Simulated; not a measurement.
**CH3BF2O: vertical spin-state energies in Python**

Which spin state of CH3BF2O lies lowest at this geometry? A script is to give vertical spin-state energies; the system is CH3BF2O. SMILES: FBOCF.

Computed with the Python package of the program. Level of theory: B3LYP/def2-TZVP.

## Step 1: Starting point

Bond lengths: F1–B2 1.475 Å, B2–O3 1.452 Å, O3–C4 1.478 Å, C4–F5 1.322 Å, B2–H6 1.190 Å, C4–H7 1.129 Å, C4–H8 1.106 Å. Angles: F1–B2–O3 118.5°, F1–B2–H6 122.8°, O3–B2–H6 118.7°, B2–O3–C4 111.0°, O3–C4–F5 109.8°, O3–C4–H7 106.9°, O3–C4–H8 110.5°, F5–C4–H7 109.9°, F5–C4–H8 111.1°, H7–C4–H8 108.6°.

Input file ch3bf2o.xyz:

```xyz
8

F    -1.33700   -1.63390    1.00210
B    -1.18140   -0.64430   -0.08120
O     0.11260   -0.52350   -0.72930
C     0.95690    0.47580   -0.04220
F     2.12630    0.56920   -0.65200
H    -2.08120    0.02780   -0.47330
H     0.41230    1.46290   -0.10340
H     1.08370    0.20880    1.02350
```

## Step 2: The script

spin.py

```python
# -*- coding: utf-8 -*-
from dataclasses import dataclass

import dft as az


@dataclass(frozen=True)
class Options:
    basis: str = "def2-TZVP"
    xc: str = "b3lyp"


cfg = Options()


def main():
    ch3bf2o = az.Crystal.molecule_from_extxyz("ch3bf2o.xyz")

    model = ch3bf2o.calculation()
    model = model.basis(gaussian=cfg.basis)
    model = model.functional(cfg.xc)
    found = {}
    for unpaired in [0, 2]:
        report = model.spin("collinear", total=unpaired).run(threads=1).report
        s = unpaired / 2
        found[unpaired] = report["free_energy_ev"]
        print(f"2S+1 = {unpaired + 1}: E = {found[unpaired]:.5f} eV, <S^2> = {abs(report['mean_field']['state']['spin_squared']):.3f} (pure state {s * (s + 1):.2f})")
    lowest = min(found, key=found.get)
    for unpaired, e in found.items():
        print(f"multiplicity {unpaired + 1}: {(e - found[lowest]):.3f} eV above the lowest")


if __name__ == "__main__":
    main()
```

## Step 3: What the engine is handed

The package turns the script's settings into the engine's input (first run):

```yaml
crystal:
  periodic: [false, false, false]
  atoms:
    - { symbol: F, position_ang: [-1.337, -1.6339, 1.0021] }
    - { symbol: B, position_ang: [-1.1814, -0.6443, -0.0812] }
    - { symbol: O, position_ang: [0.1126, -0.5235, -0.7293] }
    - { symbol: C, position_ang: [0.9569, 0.4758, -0.0422] }
    - { symbol: F, position_ang: [2.1263, 0.5692, -0.652] }
    - { symbol: H, position_ang: [-2.0812, 0.0278, -0.4733] }
    - { symbol: H, position_ang: [0.4123, 1.4629, -0.1034] }
    - { symbol: H, position_ang: [1.0837, 0.2088, 1.0235] }
basis:
  gaussian:
    orbitals: def2-TZVP
hamiltonian:
  xc: b3lyp
magnetization:
  spin_polarized: true
  initial_magnetization: 0.0
```

## Step 4: Running it

Command:

```
> python spin.py
```

The log of the run:

```text
2S+1 = 1: E = -9248.49599 eV, <S^2> = 0.000 (pure state 0.00)
2S+1 = 3: E = -9243.17010 eV, <S^2> = 2.006 (pure state 2.00)
multiplicity 1: 0.000 eV above the lowest
multiplicity 3: 5.326 eV above the lowest
```

Wall time 16 s (1 thread of Arm Neoverse V2, shared host); peak memory 0.43 GiB.

## Step 5: Inputs of later runs

The engine's inputs for the other runs:

Run 2, against run 1:

```diff
@@ -19 +19 @@
-  initial_magnetization: 0.0
+  initial_magnetization: 2.0
```

## Step 6: The runs side by side

From the records of these 2 runs:

```
run  2S+1  energy from run 1 (eV)  <S²>  SCF cycles  CPU time (s)
  1     1                  0.0000  0.00          16           6.1
  2     3                  5.3259  2.01          28           9.2
```

## Step 7: Summary of results

| quantity | value |
| --- | --- |
| runs compared | 2 |
| lowest | run 1 (2S+1 = 1) |
| next above it by | 5.326 eV |

What this shows: In order: multiplicity 1 (+0.00 eV) and multiplicity 3 (+5.33 eV), all at the one geometry. Notes:
- The geometry is a force-field or estimated start, not a minimum of this method, and the basis set is short of its limit. All parts are taken at fixed geometry, without zero-point energy.
- b3lyp holds the VWN-RPA fit, as in Gaussian; the form of ORCA and Turbomole is b3lyp5.
